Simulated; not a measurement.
# Ga2SbN: phonon spectrum

The task, for Ga2SbN: find the equilibrium cell, relax to small forces and stress and compute the phonon dispersion and the harmonic thermodynamics.

Method: DFT PBE, scalar-relativistic, plane waves, PAW.

### 1 The structure to begin with

Symmetry: P3m1, No. 156, trigonal system. The conventional cell has a = 3.561 Å, b = 3.561 Å, c = 5.785 Å, α = 90.00°, β = 90.00°, γ = 120.00°. Ga (site symmetry 3m) has 1 N at 2.17 Å and 3 Sb at 2.18 Å as nearest neighbours. Around Ga (site symmetry 3m) lie 1 Sb at 2.17 Å and 3 N at 2.18 Å. Around Sb (site symmetry 3m) lie 4 Ga at 2.17 to 2.18 Å. Around N (site symmetry 3m) lie 4 Ga at 2.17 to 2.18 Å.

Structure file:

```
CELL_PARAMETERS angstrom
3.56104 0.00000 0.00000
-1.78052 3.08395 0.00000
0.00000 0.00000 5.78501
ATOMIC_POSITIONS crystal
Ga 0.33333 0.66667 0.00000
Ga 0.66667 0.33333 0.50000
Sb 0.66667 0.33333 0.87500
N 0.33333 0.66667 0.37500
```

This is a trial structure built by rule; it need not be a known or stable form of this composition.

### 2 A first look at the start

File input.yaml:

```yaml
crystal:
  lattice:
    - [3.5610392674, 0.0, 0.0]
    - [-1.7805196337, 3.0839504694, 0.0]
    - [0.0, 0.0, 5.7850096916]
  atoms:
    - { symbol: Ga, position: [0.3333333333, 0.6666666667, 0.0] }
    - { symbol: Ga, position: [0.6666666667, 0.3333333333, 0.5] }
    - { symbol: Sb, position: [0.6666666667, 0.3333333333, 0.875] }
    - { symbol: "N", position: [0.3333333333, 0.6666666667, 0.375] }
basis:
  ecutwfc: 420
kpoints:
  mp_grid: { grid: [6, 6, 4] }
hamiltonian:
  xc: pbe
scf:
  occupations: { method: gaussian, width: 0.1 }
output:
  forces: true
  stress: true
  eigenvalues: true
```

Run with:

```console
dft run input.yaml --threads 4 --pin off --max-ram 12288MiB --backend cpu --events-out ev --progress --plain --runs-dir out
```

What it wrote, cut to the lines that bear on the results:

```text
[...]
SCF converged after 8 iterations
Free energy (F): -14428.948196 eV
[...]
E sigma→0 (E₀):  -14428.947756 eV
Entropy (-TS):   -0.000880 eV (-0.220 meV/atom)
Fermi energy:    12.414831 eV
[...]
--- Forces (eV/Å), atoms counted from 1 ---
  atom   1  Ga    -0.00000000    -0.00000000     7.93615943
  atom   2  Ga     0.00000000     0.00000000    -8.52886431
  atom   3  Sb     0.00000000     0.00000000     0.82775951
  atom   4  N     -0.00000000     0.00000000    -0.23501310
[...]
--- Stress (GPa, compression-positive) ---
       48.009724       0.000000       0.000000
        0.000000      48.009724       0.000000
        0.000000       0.000000      46.124938
  P = ⅓ Tr σ = 47.3815 GPa (473.815 kbar)
--- Band table (eV; the first three rows and the last of 24) ---
[...]
```

It took 0.71 s on 4 threads of Intel Xeon 6975P-C (Granite Rapids), shared host; peak memory 0.41 GiB.

The probe gives pressure 47.4 GPa, largest force 8.53 eV/Å, gap on this mesh none (metal). With stress or forces this large, a rough relaxation on a coarse mesh goes ahead of the careful one.

### 3 Rough relaxation on the coarse mesh

Edit input.yaml of step 2 so:

```diff
@@ -22 +22,6 @@
   eigenvalues: true
+relax:
+  adjacent_minimum: "off"
+  f_tol: 0.05
+  max_steps: 80
+  cell: { stress_tol: 0.5 }
```

Run with:

```console
dft run input.yaml --threads 4 --pin off --max-ram 12288MiB --backend cpu --events-out ev --progress --plain --runs-dir out
```

What it wrote:

```text
Warning: RAYON_NUM_THREADS=4 ignored (pool sized by the plan → 4); use --threads N
Engine: dft, x86_64-unknown-linux-gnu
Pseudopotentials: kind: paw
Pseudopotential: Ga, paw, valence charge 13, recommended cutoff 420 eV (normal), Ga.paw
Pseudopotential: Sb, paw, valence charge 15, recommended cutoff 420 eV (normal), Sb.paw
Pseudopotential: N, paw, valence charge 5, recommended cutoff 420 eV (normal), N.paw
Functional definition: PBE
  parameter kappa = 0.804
  parameter beta = 0.06672455060314922
  exchange = pbe_x(kappa = kappa, mu = beta*pi^2/3)
  correlation = pbe_c(beta = beta)
Crystal: 4 atoms, lattice volume = 63.531 Å³
Basis set: ecut = 420 eV, 1237 PW (Γ), exchange–correlation on 48×48×80 points (8 copies of the dense FFT grid, shifted against one another)
Bands: 28, of which v1, the nominal top of the filled ones, is band 23 counted from 1 (22 counted from 0)
Symmetry: 6 space group operations
Space group: P3m1 (ITA 156), of the structure as read, at distance tolerance 4.0e-5 Å
k-points: 24 of 144 (time reversal used)
Non-local potential: Ga, projectors of the file, l = 0: 2, l = 1: 2, l = 2: 3, l = 3: 1
Non-local potential: Sb, projectors of the file, l = 0: 2, l = 1: 2, l = 2: 2, l = 3: 2
Non-local potential: N, projectors of the file, l = 0: 2, l = 1: 2, l = 2: 1
PAW form: soft (Blöchl's): semilocal exchange-correlation on the pseudo side does not see the compensation charge
PAW one-centre angular grid: Ga, 590 points (default); XC on 64 Gauss nodes
PAW one-centre angular grid: Sb, 590 points (default); XC on 64 Gauss nodes
PAW one-centre angular grid: N, 110 points (default); XC on 64 Gauss nodes
Initial density: superposition of atomic densities (neutral atoms: chi_scale 0, normalization atom), corrected by the library's trained network
Initial wavefunctions: pseudopotential atomic-orbital guess
Functional: x = pbe(κ = 0.804, μ = 0.2195149727645171), c = pbe(β = 0.06672455060314922)
SCF iter   1: F=—  HF=-14428.953784 eV  |F-HF|=—  |Δ(HF+E_count)|=         —  Δρ=3.99e-3  dr2=1.85e-2  ethr=1.77e-3  ⟨swp⟩=6.0  Hψ=2959  notcnv=0
preconditioner: auto → Resta (q_TF=auto, 2.585 Å⁻¹)  ε∞=3.6  [insulator: Δε(μ)=0.405 eV  Ē_g=19.613 eV  σ=0.100 eV  W_gap=0.51  n_scr=22 (ndim 8)  ℏωp=31.6 eV  f_vac=0.024  D(μ)=0.17/eV (n_scr^D=0)  ε∞_Penn≈3.6]
SCF iter   2: F=—  HF=-14428.949215 eV  |F-HF|=—  |Δ(HF+E_count)|=   4.57e-3  Δρ=1.96e-3  dr2=4.02e-3  ethr=4.02e-5  ⟨swp⟩=2.0  Hψ=1182  notcnv=0
SCF iter   3: F=—  HF=-14428.948386 eV  |F-HF|=—  |Δ(HF+E_count)|=   8.29e-4  Δρ=1.03e-3  dr2=1.21e-3  ethr=8.74e-6  ⟨swp⟩=2.0  Hψ=909  notcnv=0
SCF iter   4: F=—  HF=-14428.948180 eV  |F-HF|=—  |Δ(HF+E_count)|=   2.06e-4  Δρ=2.65e-4  dr2=4.84e-5  ethr=2.63e-6  ⟨swp⟩=2.0  Hψ=793  notcnv=0
SCF iter   5: F=—  HF=-14428.948192 eV  |F-HF|=—  |Δ(HF+E_count)|=   1.26e-5  Δρ=1.28e-4  dr2=1.20e-5  ethr=1.05e-7  ⟨swp⟩=2.2  Hψ=1043  notcnv=0
SCF iter   6: F=—  HF=-14428.948195 eV  |F-HF|=—  |Δ(HF+E_count)|=   2.47e-6  Δρ=4.29e-5  dr2=1.55e-6  ethr=2.61e-8  ⟨swp⟩=2.0  Hψ=1074  notcnv=0
SCF iter   7: F=—  HF=-14428.948195 eV  |F-HF|=—  |Δ(HF+E_count)|=   6.47e-7  Δρ=2.05e-5  dr2=2.03e-7  ethr=3.38e-9  ⟨swp⟩=2.0  Hψ=1085  notcnv=0
SCF iter   8: F=-14428.948196 eV  HF=-14428.948196 eV  |F-HF|=1.39e-8  |Δ(HF+E_count)|=   2.11e-7  Δρ=6.57e-6  dr2=2.81e-8  ethr=2.17e-10  ⟨swp⟩=9.0  Hψ=3297  notcnv=0
SCF 1 converged in 8 iterations: F = -14428.948196 eV  dr2 = 2.81e-8
relax step   1: F+E_penalty+E_count = -14428.94819553 eV  Δ(F+E_penalty+E_count) = +0.000e0 eV  max|allowed force component| = 8.529e0 eV/Å  Δτ_max = 0.0000 Å  P = +47.381 GPa  Ω = 63.531 Å³  (8 SCF iters, dr2 threshold 1.00e-7 eV, accepted)
Crystal: 4 atoms, lattice volume = 70.279 Å³
Basis set: ecut = 420 eV, 1387 PW (Γ), exchange–correlation on 48×48×80 points (8 copies of the dense FFT grid, shifted against one another)
Initial density: handed on by an earlier stage of this run
Initial wavefunctions: those handed on with the density
iter 1 solved again at ethr=6.69e-4 eV; its pass at ethr=3.10e-3 eV (dr2=3.08e-1 eV) is discarded
SCF iter   1: F=—  HF=-14432.458734 eV  |F-HF|=—  |Δ(HF+E_count)|=         —  Δρ=2.34e-2  dr2=3.06e-1  ethr=6.69e-4  ⟨swp⟩=1.0  Hψ=4245  notcnv=0
preconditioner: auto → Resta (q_TF=auto, 2.542 Å⁻¹)  ε∞=3.5  [insulator: Δε(μ)=0.328 eV  Ē_g=19.032 eV  σ=0.100 eV  W_gap=0.87  n_scr=22 (ndim 8)  ℏωp=30.0 eV  f_vac=0.050  D(μ)=0.35/eV (n_scr^D=0)  ε∞_Penn≈3.5]
SCF iter   2: F=—  HF=-14432.400767 eV  |F-HF|=—  |Δ(HF+E_count)|=   5.80e-2  Δρ=1.02e-2  dr2=3.89e-2  ethr=6.64e-4  ⟨swp⟩=4.0  Hψ=1340  notcnv=0
SCF iter   3: F=—  HF=-14432.398174 eV  |F-HF|=—  |Δ(HF+E_count)|=   2.59e-3  Δρ=3.96e-3  dr2=7.85e-3  ethr=8.45e-5  ⟨swp⟩=2.0  Hψ=1231  notcnv=0
SCF iter   4: F=—  HF=-14432.398265 eV  |F-HF|=—  |Δ(HF+E_count)|=   9.02e-5  Δρ=1.18e-3  dr2=1.24e-3  ethr=1.71e-5  ⟨swp⟩=2.0  Hψ=1097  notcnv=0
SCF iter   5: F=—  HF=-14432.398750 eV  |F-HF|=—  |Δ(HF+E_count)|=   4.86e-4  Δρ=5.65e-4  dr2=2.26e-4  ethr=2.69e-6  ⟨swp⟩=2.0  Hψ=881  notcnv=0
SCF iter   6: F=—  HF=-14432.398820 eV  |F-HF|=—  |Δ(HF+E_count)|=   7.00e-5  Δρ=2.04e-4  dr2=4.30e-5  ethr=4.91e-7  ⟨swp⟩=2.0  Hψ=1099  notcnv=0
SCF iter   7: F=—  HF=-14432.398828 eV  |F-HF|=—  |Δ(HF+E_count)|=   7.75e-6  Δρ=6.32e-5  dr2=3.83e-6  ethr=9.36e-8  ⟨swp⟩=2.0  Hψ=1099  notcnv=0
SCF iter   8: F=—  HF=-14432.398834 eV  |F-HF|=—  |Δ(HF+E_count)|=   6.24e-6  Δρ=2.80e-5  dr2=4.99e-7  ethr=8.33e-9  ⟨swp⟩=2.0  Hψ=1097  notcnv=0
SCF iter   9: F=-14432.398835 eV  HF=-14432.398835 eV  |F-HF|=1.54e-7  |Δ(HF+E_count)|=   3.84e-7  Δρ=1.50e-5  dr2=1.29e-7  ethr=8.70e-10  ⟨swp⟩=7.1  Hψ=3565  notcnv=0
SCF 2 converged in 9 iterations: F = -14432.398835 eV  dr2 = 1.29e-7
relax step   2: F+E_penalty+E_count = -14432.39883462 eV  Δ(F+E_penalty+E_count) = -3.451e0 eV  max|allowed force component| = 4.206e0 eV/Å  Δτ_max = 0.1949 Å  P = +17.771 GPa  Ω = 70.279 Å³  energy of the carried Pulay correction = -8.535e-3 eV  (9 SCF iters, dr2 threshold 4.00e-7 eV, accepted)
Crystal: 4 atoms, lattice volume = 74.067 Å³
Basis set: ecut = 420 eV, 1449 PW (Γ), exchange–correlation on 48×48×80 points (8 copies of the dense FFT grid, shifted against one another)
iter 1 solved again at ethr=5.90e-4 eV; its pass at ethr=3.10e-3 eV (dr2=2.71e-1 eV) is discarded
SCF iter   1: F=—  HF=-14433.478781 eV  |F-HF|=—  |Δ(HF+E_count)|=         —  Δρ=1.85e-2  dr2=2.69e-1  ethr=5.90e-4  ⟨swp⟩=1.0  Hψ=4289  notcnv=0
preconditioner: auto → LDOS  [metal: Δε(μ)=0.089 eV  Ē_g=18.527 eV  σ=0.100 eV  W_gap=0.44  n_scr=22 (ndim 8)  ℏωp=29.3 eV  f_vac=0.038  D(μ)=1.42/eV (n_scr^D=2)  β→1.0]
SCF iter   2: F=—  HF=-14433.455622 eV  |F-HF|=—  |Δ(HF+E_count)|=   2.32e-2  Δρ=7.55e-3  dr2=5.43e-2  ethr=5.85e-4  ⟨swp⟩=3.2  Hψ=1343  notcnv=0
SCF iter   3: F=—  HF=-14433.442588 eV  |F-HF|=—  |Δ(HF+E_count)|=   1.30e-2  Δρ=2.58e-3  dr2=8.15e-3  ethr=1.18e-4  ⟨swp⟩=2.3  Hψ=1405  notcnv=0  defer=19
SCF iter   4: F=—  HF=-14433.440173 eV  |F-HF|=—  |Δ(HF+E_count)|=   2.41e-3  Δρ=9.23e-4  dr2=1.37e-3  ethr=1.77e-5  ⟨swp⟩=2.0  Hψ=1073  notcnv=0  defer=19
SCF iter   5: F=—  HF=-14433.439925 eV  |F-HF|=—  |Δ(HF+E_count)|=   2.48e-4  Δρ=2.13e-4  dr2=4.16e-5  ethr=2.99e-6  ⟨swp⟩=2.0  Hψ=1036  notcnv=0  defer=19
SCF iter   6: F=—  HF=-14433.439892 eV  |F-HF|=—  |Δ(HF+E_count)|=   3.30e-5  Δρ=5.40e-5  dr2=1.79e-6  ethr=9.04e-8  ⟨swp⟩=2.0  Hψ=1105  notcnv=0  defer=19
SCF iter   7: F=-14433.439894 eV  HF=-14433.439894 eV  |F-HF|=1.08e-7  |Δ(HF+E_count)|=   1.24e-6  Δρ=1.50e-5  dr2=1.73e-7  ethr=8.70e-10  ⟨swp⟩=10.2  Hψ=3808  notcnv=0
SCF 3 converged in 7 iterations: F = -14433.439894 eV  dr2 = 1.73e-7
relax step   3: F+E_penalty+E_count = -14433.43989373 eV  Δ(F+E_penalty+E_count) = -1.041e0 eV  max|allowed force component| = 1.091e0 eV/Å  Δτ_max = 0.1880 Å  P = +6.830 GPa  Ω = 74.067 Å³  energy of the carried Pulay correction = -1.296e-2 eV  (7 SCF iters, dr2 threshold 4.00e-7 eV, accepted)
[... from here on, the SCF cycles and remarks between the steps are left out ...]
relax step   4: F+E_penalty+E_count = -14433.64815764 eV  Δ(F+E_penalty+E_count) = -2.083e-1 eV  max|allowed force component| = 6.759e-1 eV/Å  Δτ_max = 0.0989 Å  P = +1.897 GPa  Ω = 76.588 Å³  energy of the carried Pulay correction = -1.578e-2 eV  (7 SCF iters, dr2 threshold 4.00e-7 eV, accepted)
relax step   5: F+E_penalty+E_count = -14433.67127753 eV  Δ(F+E_penalty+E_count) = -2.312e-2 eV  max|allowed force component| = 3.342e-1 eV/Å  Δτ_max = 0.0241 Å  P = +0.088 GPa  Ω = 78.220 Å³  energy of the carried Pulay correction = -1.755e-2 eV  (6 SCF iters, dr2 threshold 4.00e-7 eV, accepted)
relax step   6: F+E_penalty+E_count = -14433.67660582 eV  Δ(F+E_penalty+E_count) = -5.328e-3 eV  max|allowed force component| = 1.634e-1 eV/Å  Δτ_max = 0.0126 Å  P = -0.024 GPa  Ω = 78.241 Å³  energy of the carried Pulay correction = -1.757e-2 eV  (5 SCF iters, dr2 threshold 4.00e-7 eV, accepted)
relax step   7: F+E_penalty+E_count = -14433.67747453 eV  Δ(F+E_penalty+E_count) = -8.687e-4 eV  max|allowed force component| = 8.747e-2 eV/Å  Δτ_max = 0.0249 Å  P = -0.151 GPa  Ω = 78.644 Å³  energy of the carried Pulay correction = -1.800e-2 eV  (5 SCF iters, dr2 threshold 4.00e-7 eV, accepted)
relax step   8: F+E_penalty+E_count = -14433.67901088 eV  Δ(F+E_penalty+E_count) = -1.536e-3 eV  max|allowed force component| = 1.138e-2 eV/Å  Δτ_max = 0.0081 Å  P = -0.025 GPa  Ω = 78.363 Å³  energy of the carried Pulay correction = -1.770e-2 eV  (5 SCF iters, dr2 threshold 4.00e-7 eV, accepted)
relax step   9: F+E_penalty+E_count = -14433.73332627 eV  Δ(F+E_penalty+E_count) = -5.432e-2 eV  max|allowed force component| = 3.381e-2 eV/Å  Δτ_max = 0.0000 Å  P = +0.859 GPa  Ω = 78.363 Å³  stress off target by 1.63e0 GPa  SCF on the basis re-selected at this cell (its energy is not comparable with the rows above)  (8 SCF iters)
relax step  10: F+E_penalty+E_count = -14433.73618889 eV  Δ(F+E_penalty+E_count) = -2.863e-3 eV  max|allowed force component| = 2.418e-2 eV/Å  Δτ_max = 0.0031 Å  P = +0.132 GPa  Ω = 79.066 Å³  energy of the carried Pulay correction = -7.319e-4 eV  (5 SCF iters, dr2 threshold 4.00e-7 eV, accepted)
iter 1 solved again at ethr=2.47e-7 eV; its pass at ethr=3.10e-3 eV (dr2=1.14e-4 eV) is discarded
SCF iter   1: F=—  HF=-14433.736344 eV  |F-HF|=—  |Δ(HF+E_count)|=         —  Δρ=2.22e-4  dr2=1.09e-6  ethr=2.47e-7  ⟨swp⟩=2.3  Hψ=4571  notcnv=0
preconditioner: auto → LDOS  [metal: Δε(μ)=0.041 eV  Ē_g=14.301 eV  σ=0.100 eV  W_gap=0.23  n_scr=22 (ndim 8)  ℏωp=25.1 eV  f_vac=0.027  D(μ)=0.88/eV (n_scr^D=2)  β→1.0]
SCF iter   2: F=—  HF=-14433.736966 eV  |F-HF|=—  |Δ(HF+E_count)|=   6.22e-4  Δρ=1.91e-5  dr2=3.66e-7  ethr=2.37e-9  ⟨swp⟩=2.1  Hψ=1202  notcnv=0
SCF iter   3: F=—  HF=-14433.736966 eV  |F-HF|=—  |Δ(HF+E_count)|=   2.97e-7  Δρ=1.08e-5  dr2=7.91e-8  ethr=7.96e-10  ⟨swp⟩=2.0  Hψ=1223  notcnv=0
SCF iter   4: F=—  HF=-14433.736966 eV  |F-HF|=—  |Δ(HF+E_count)|=   1.82e-7  Δρ=2.85e-6  dr2=6.69e-9  ethr=1.72e-10  ⟨swp⟩=2.0  Hψ=1088  notcnv=0
SCF iter   5: F=-14433.736966 eV  HF=-14433.736966 eV  |F-HF|=5.57e-10  |Δ(HF+E_count)|=   1.77e-8  Δρ=1.18e-6  dr2=1.49e-9  ethr=8.70e-12  ⟨swp⟩=5.1  Hψ=2535  notcnv=0
SCF 11 converged in 5 iterations: F = -14433.736966 eV  dr2 = 1.49e-9
relax step  11: F+E_penalty+E_count = -14433.73696602 eV  Δ(F+E_penalty+E_count) = -7.771e-4 eV  max|allowed force component| = 2.417e-2 eV/Å  Δτ_max = 0.0000 Å  P = +0.130 GPa  Ω = 79.066 Å³  stress off target by 2.66e-1 GPa  SCF on the basis re-selected at this cell (its energy is not comparable with the rows above)  (5 SCF iters)
basis re-selected at this cell: Δ(F+E_penalty+E_count) = -7.771e-4 eV, ΔP = -0.001 GPa vs the last step (what re-selecting the basis moved, of the pressure what is left beyond the Pulay correction that the steps carried, after the strain that the cell walked since its last selection, with what the two solves' SCF thresholds leave and, on support functions, any second-order correction that the steps lacked; it is no measure of the basis error at this ecutwfc). This SCF's stress stands 2.66e-1 GPa from its target on what of the cell is left free (relax.cell.stress_tol is 5.00e-1 GPa) and its largest allowed force component is 2.42e-2 eV/Å (relax.f_tol is 5.00e-2 eV/Å): within both
SCF converged after 5 iterations
Free energy (F): -14433.736966 eV
Harris-Foulkes:  -14433.736966 eV  (|F-HF|=5.57e-10)
Internal energy: -14433.732562 eV  (E = F + TS)
E sigma→0 (E₀):  -14433.734764 eV
Entropy (-TS):   -0.004404 eV (-1.101 meV/atom)
Fermi energy:    9.266264 eV
--- Per-component energies (eV) ---
  E_band       = -271.873733
  E_kinetic    = 563.866319
  E_local      = -5835.634611  (includes V_loc(G=0)·N_el)
  E_nonlocal   = 1260.257989
  E_hartree    = 2683.075048
  E_xc         = -334.767190
  E_vxc        = -286.096600  (∫ρ·V_xc dr)
  E_paw        = -8682.491765  (= ΣΔE_a)
  E_vpaw       = -1340.419246  (= ΣTr[D̂ρ^β])
  E_aug_tail   = -0.000160  (compensation charges beyond the density's cutoff)
  E_ewald      = -4088.038193
  E_smearing   = -0.004404  (= −TS)
  E_closure    = 0.000000  (closes the sum)
  Σ components = -14433.736966   (vs F -14433.736966, Δ=0.00e0)
--- Forces (eV/Å), atoms counted from 1 ---
  atom   1  Ga     0.00000000    -0.00000000     0.00125403
  atom   2  Ga    -0.00000000     0.00000000     0.00193945
  atom   3  Sb    -0.00000000     0.00000000     0.02096670
  atom   4  N     -0.00000000     0.00000000    -0.02417021
  max |Σ_I F_I| component: 1.00e-5 eV/Å
--- Stress (GPa, compression-positive) ---
        0.062868      -0.000000       0.000000
       -0.000000       0.062868       0.000000
        0.000000       0.000000       0.265713
  P = ⅓ Tr σ = 0.1305 GPa (1.305 kbar)
--- Band table (eV; the first three rows and the last of 24) ---
  k-point 0: bands = ["-19.7472", "-19.7472", "-19.7354", "-19.7194", "-19.7194", "-7.0778", "-6.3397", "-6.3397", "-6.2943", "-6.2891", "-6.2891", "-6.0526", "-6.0526", "-5.9534", "-5.9534", "-5.3777", "-2.4512", "1.6654", "6.2540", "6.2540", "6.6117", "7.1014", "10.7260", "10.7260", "12.1387", "13.8550", "13.8550", "14.4640"]
  k-point 1: bands = ["-19.7472", "-19.7472", "-19.7354", "-19.7194", "-19.7194", "-7.0750", "-6.3395", "-6.3395", "-6.2894", "-6.2894", "-6.2843", "-6.0523", "-6.0523", "-5.9536", "-5.9536", "-5.3625", "-2.6187", "2.2522", "5.3081", "6.2635", "6.2635", "7.9705", "10.6818", "10.6818", "11.8617", "13.8781", "14.0014", "14.0014"]
  k-point 2: bands = ["-19.7472", "-19.7472", "-19.7353", "-19.7194", "-19.7194", "-7.0722", "-6.3394", "-6.3394", "-6.2897", "-6.2897", "-6.2742", "-6.0519", "-6.0519", "-5.9539", "-5.9539", "-5.3460", "-2.7712", "3.4975", "3.7999", "6.2732", "6.2732", "8.3852", "10.6383", "10.6383", "11.5425", "13.9193", "14.2840", "14.2840"]
  k-point 23: bands = ["-19.7467", "-19.7429", "-19.7185", "-19.7149", "-19.7147", "-7.0177", "-6.3720", "-6.3413", "-6.3085", "-6.2461", "-6.0965", "-6.0940", "-6.0266", "-5.9901", "-5.9814", "-4.5137", "0.2653", "1.8732", "2.5127", "4.0267", "5.3498", "5.7783", "7.3770", "10.3039", "10.6175", "11.5368", "12.5161", "14.1222"]
--- Relaxed structure (9 steps of the walk, 9 accepted, 2 SCFs on fresh bases) ---
  F+E_penalty+E_count = -14433.73696602 eV   max|allowed force component| = 2.417e-2 eV/Å   (the final SCF, on the basis selected at the relaxed cell)
  cell:  # Å, volume = 79.0655 Å³
    - [3.703860040327639, 0.0, 2.2917112793848164e-34]
    - [-1.8519300201638196, 3.2076368869857905, 9.769885383783827e-34]
    - [3.7229502305827835e-34, 2.0476226268205314e-33, 6.654988949224562]
  atoms:
    - { symbol: Ga, position: [0.3333333333333333, 0.6666666666666667, 0.07970824701167252] }
    - { symbol: Ga, position: [0.6666666666666667, 0.33333333333333337, 0.43935262585673335] }
    - { symbol: Sb, position: [0.6666666666666667, 0.33333333333333337, 0.8576922207681753] }
    - { symbol: N, position: [0.3333333333333333, 0.6666666666666667, 0.37324690636341856] }
```

Run time: 8.4 s. Hardware: 4 threads of Intel Xeon 6975P-C (Granite Rapids), shared host; peak memory 0.47 GiB.

Step by step:

| step | E - E(step 1) (eV/cell) | largest force component (eV/Å) | pressure (GPa) | volume (Å³) |
| --- | --- | --- | --- | --- |
| 1 | 0.0000 | 8.5289 | 47.38 | 63.53 |
| 2 | -3.4506 | 4.2064 | 17.77 | 70.28 |
| 3 | -4.4917 | 1.0909 | 6.83 | 74.07 |
| 4 | -4.7000 | 0.6759 | 1.90 | 76.59 |
| 5 | -4.7231 | 0.3342 | 0.09 | 78.22 |
| 6 | -4.7284 | 0.1634 | -0.02 | 78.24 |
| 7 | -4.7293 | 0.0875 | -0.15 | 78.64 |
| 8 | -4.7308 | 0.0114 | -0.03 | 78.36 |
| 9 | -4.7851 | 0.0338 | 0.86 | 78.36 |
| 10 | -4.7880 | 0.0242 | 0.13 | 79.07 |
| 11 | -4.7888 | 0.0242 | 0.13 | 79.07 |

Step 1 is the start. Steps 9, 11 each repeat the geometry before them on a plane-wave basis chosen anew, so the energy can jump there without any move.

|  | before | after | change |
| --- | --- | --- | --- |
| a (Å) | 3.561 | 3.704 | +4.0 % |
| b (Å) | 3.561 | 3.704 | +4.0 % |
| c (Å) | 5.785 | 6.655 | +15.0 % |
| volume (Å³/atom) | 15.88 | 19.77 | +24.5 % |
| shortest distance (Å) | 2.169 | 1.953 | -10.0 % |
| space group (0.01 Å) | P3m1 | P3m1 | same |

The run keeps the 6 symmetry operations of the start, so it could not have lowered the symmetry.

(Part 1 of 4 ends here.)
